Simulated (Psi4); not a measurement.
# PbS (SMILES [S][Pb]): PBE0/def2-TZVPP (core potential)

Aim: the vertical ionisation energy of PbS at PBE0/def2-TZVPP (core potential), from 2 runs. 

The results are computed with Psi4 1.11.

1 further run of the same task is left out (it didn't finish).

### 1 The molecule

The species is PbS (2 atoms), meant as a singlet with charge 0. SMILES: `[S][Pb]`. The bond length is the measured one.

Bond lengths: S1–Pb2 2.287 Å.

### 2 Energy and forces at PBE0/def2-TZVPP (core potential)

Input file pbs.xyz:

```xyz
2
PbS
S      0.000000     0.000000     0.000000
Pb     0.000000     0.000000     2.286863
```

Input file calc.py:

```python
import psi4

psi4.set_memory(1600000000)
psi4.set_num_threads(1)
psi4.core.set_output_file('pbs.out', False)

with open('pbs.xyz') as f:
    atoms = ''.join(f.readlines()[2:])
geom = psi4.geometry('0 1\n' + atoms + 'symmetry c1\nno_reorient\nno_com')

options = {'puream': True, 'e_convergence': 1e-09, 'd_convergence': 1e-08, 'scf_type': 'pk', 'dft_radial_points': 99, 'dft_spherical_points': 590}
psi4.set_options(options)

e, wfn = psi4.gradient('pbe0/def2-TZVPP', return_wfn=True)
psi4.oeprop(wfn, 'MAYER_INDICES', 'LOWDIN_CHARGES', 'MULLIKEN_CHARGES')
print('gradient / Eh bohr^-1')
print(e.np.round(6))
print(f'energy = {wfn.energy():.10f} Eh')
```

On the command line:

```
$ python calc.py
```

pbs.out:

```text
[...]
    !!!  WARNING: ECP capability is in beta. Please check occupations closely.  !!!
[...]
  Running in c1 symmetry.
[...]
  Nuclear repulsion =   81.452355543747046
[...]
  Multiplicity = 1
[...]
  Nalpha       = 19
  Nbeta        = 19
[...]
    Number of basis functions: 92
[...]
 WARNING: Atomic UHF is not converging! Try casting from a smaller basis or call Rob at CCMST.
   -------------------------
[...]
   @RKS iter   1:  -590.75458879502116   -1.15051e+00   7.81820e-03 ADIIS/DIIS
[...]
   @RKS iter  12:  -590.98027532473327   -3.41061e-13   7.16794e-09 DIIS
[...]
    Orbital Energies [Eh]
    ---------------------
    Doubly Occupied:
       1A    -88.989621     2A     -7.967553     3A     -5.900664
       4A     -5.899975     5A     -5.899975     6A     -5.563221
       7A     -3.390406     8A     -3.390406     9A     -3.380178
      10A     -0.887808    11A     -0.885516    12A     -0.885515
      13A     -0.877105    14A     -0.877105    15A     -0.671518
      16A     -0.483078    17A     -0.265163    18A     -0.256498
      19A     -0.256498
[...]
  @RKS Final Energy:  -590.98027532473327
   => Energetics <=
    Nuclear Repulsion Energy =             81.4523555437470463
    One-Electron Energy =               -1049.1739722904960672
    Two-Electron Energy =                 408.3357027413305218
    DFT Exchange-Correlation Energy =     -31.5943613193146184
    Empirical Dispersion Energy =           0.0000000000000000
    VV10 Nonlocal Energy =                  0.0000000000000000
    Total Energy =                       -590.9802753247331566
[...]
 Multipole Moments:
 ------------------------------------------------------------------------------------
     Multipole            Electronic (a.u.)      Nuclear  (a.u.)        Total (a.u.)
 ------------------------------------------------------------------------------------
 L = 1.  Multiply by 2.5417464519 to convert [e a0] to [Debye]
 Dipole X            :         -0.0000000            0.0000000           -0.0000000
 Dipole Y            :          0.0000001            0.0000000            0.0000001
 Dipole Z            :        -93.4309162           95.0739846            1.6430684
 Magnitude           :                                                    1.6430684
[...]
  -Total Gradient:
     Atom            X                  Y                   Z
    ------   -----------------  -----------------  -----------------
       1        0.000000000475    -0.000000001193    -0.002079264635
       2       -0.000000000475     0.000000001193     0.002078905244
[...]
  Mulliken Charges: (a.u.)
   Center  Symbol    Alpha    Beta     Spin     Total
       1     S     8.26235  8.26235  0.00000 -0.52470
       2    PB    10.73765 10.73765  0.00000  0.52470
   Total alpha = 19.00000, Total beta = 19.00000, Total charge =  0.00000
  Lowdin Charges: (a.u.)
   Center  Symbol    Alpha    Beta     Spin     Total
       1     S     8.07629  8.07629  0.00000 -0.15259
       2    PB    10.92371 10.92371  0.00000  0.15259
  Total alpha = 19.00000, Total beta = 19.00000, Total charge =  0.00000
[...]
```

The script printed:

```text
gradient / Eh bohr^-1
[[ 0.       -0.       -0.002079]
 [-0.        0.        0.002079]]
energy = -590.9802753247 Eh
```

Wall time 9 s (1 thread of AMD EPYC 9R45 (Zen 5), shared host); peak memory 0.58 GiB.

### 3 The doublet cation at the same level

Input file job.in:

```
memory 1.6 GB

molecule {
  1 2
  S      0.000000     0.000000     0.000000
  Pb     0.000000     0.000000     2.286863
  symmetry c1
  no_reorient
  no_com
}

set globals {
  basis def2-TZVPP
  reference uks
  puream true
  e_convergence 1e-09
  d_convergence 1e-08
  scf_type pk
  dft_radial_points 99
  dft_spherical_points 590
  maxiter 200
}

result, w = gradient('pbe0', return_wfn=True)
```

On the command line:

```
$ psi4 job.in job.out -n 1
```

job.out:

```text
[...]
    !!!  WARNING: ECP capability is in beta. Please check occupations closely.  !!!
[...]
  Running in c1 symmetry.
[...]
  Nuclear repulsion =   81.452355543747046
[...]
  Multiplicity = 2
[...]
  Nalpha       = 19
  Nbeta        = 18
[...]
    Number of basis functions: 92
[...]
 WARNING: Atomic UHF is not converging! Try casting from a smaller basis or call Rob at CCMST.
   -------------------------
[...]
   @UKS iter   1:  -590.53789932958114   -9.33817e-01   6.16642e-03 ADIIS/DIIS
[...]
   @UKS iter  15:  -590.65296330138597   -2.09525e-10   9.08995e-09 DIIS
[...]
   @S^2 Observed:                7.561128357E-01
[...]
    Orbital Energies [Eh]
    ---------------------
    Alpha Occupied:
       1A    -89.265431     2A     -8.243324     3A     -6.187555
       4A     -6.173115     5A     -6.171254     6A     -5.810677
       7A     -3.640365     8A     -3.636451     9A     -3.627666
      10A     -1.139072    11A     -1.133353    12A     -1.132965
      13A     -1.127919    14A     -1.123208    15A     -0.951479
      16A     -0.727751    17A     -0.554204    18A     -0.509639
      19A     -0.509611
    Alpha Virtual:
      20A     -0.313583    21A     -0.302499    22A     -0.187357
      23A     -0.063076    24A     -0.058427    25A     -0.057437
[...]
  @UKS Final Energy:  -590.65296330138597
   => Energetics <=
    Nuclear Repulsion Energy =             81.4523555437470463
    One-Electron Energy =               -1039.4360309646513088
    Two-Electron Energy =                 398.7539586373076190
    DFT Exchange-Correlation Energy =     -31.4232465177892308
    Empirical Dispersion Energy =           0.0000000000000000
    VV10 Nonlocal Energy =                  0.0000000000000000
    Total Energy =                       -590.6529633013859666
[...]
 Multipole Moments:
 ------------------------------------------------------------------------------------
     Multipole            Electronic (a.u.)      Nuclear  (a.u.)        Total (a.u.)
 ------------------------------------------------------------------------------------
 L = 1.  Multiply by 2.5417464519 to convert [e a0] to [Debye]
 Dipole X            :         -0.0000007            0.0000000           -0.0000007
 Dipole Y            :         -0.0000005            0.0000000           -0.0000005
 Dipole Z            :        -91.1464096           95.0739846            3.9275750
 Magnitude           :                                                    3.9275750
[...]
  -Total Gradient:
     Atom            X                  Y                   Z
    ------   -----------------  -----------------  -----------------
       1        0.000000006400     0.000000000344     0.056591077224
       2       -0.000000006400    -0.000000000344    -0.056589184383
[...]
```

Run time: 12 s. Hardware: 1 thread of AMD EPYC 9R45 (Zen 5), shared host; peak memory 0.59 GiB.

### 4 Results

Level: PBE0/def2-TZVPP (core potential).

| quantity | value |
| --- | --- |
| singlet PbS: total energy | -590.98028 Eh |
| singlet PbS: dipole moment | 4.18 D |
| singlet PbS: HOMO energy | -6.98 eV |
| singlet PbS: LUMO energy | -2.42 eV |
| singlet PbS: HOMO–LUMO gap | 4.56 eV |
| singlet PbS: largest force on an atom | 0.107 eV/Å |
| doublet cation: total energy | -590.65296 Eh |
| doublet cation: HOMO energy (highest over α and β) | -13.48 eV |
| doublet cation: LUMO energy (lowest over α and β) | -10.88 eV |
| doublet cation: ⟨S²⟩ | 0.756 |
| doublet cation: largest force on an atom | 2.910 eV/Å |
| vertical ionisation energy (to the doublet cation) | 8.907 eV |

The vertical ionisation energy comes to 8.91 eV (859 kJ/mol). −ε(HOMO) before ionisation, 6.98 eV, is 1.93 eV below this ionisation energy.
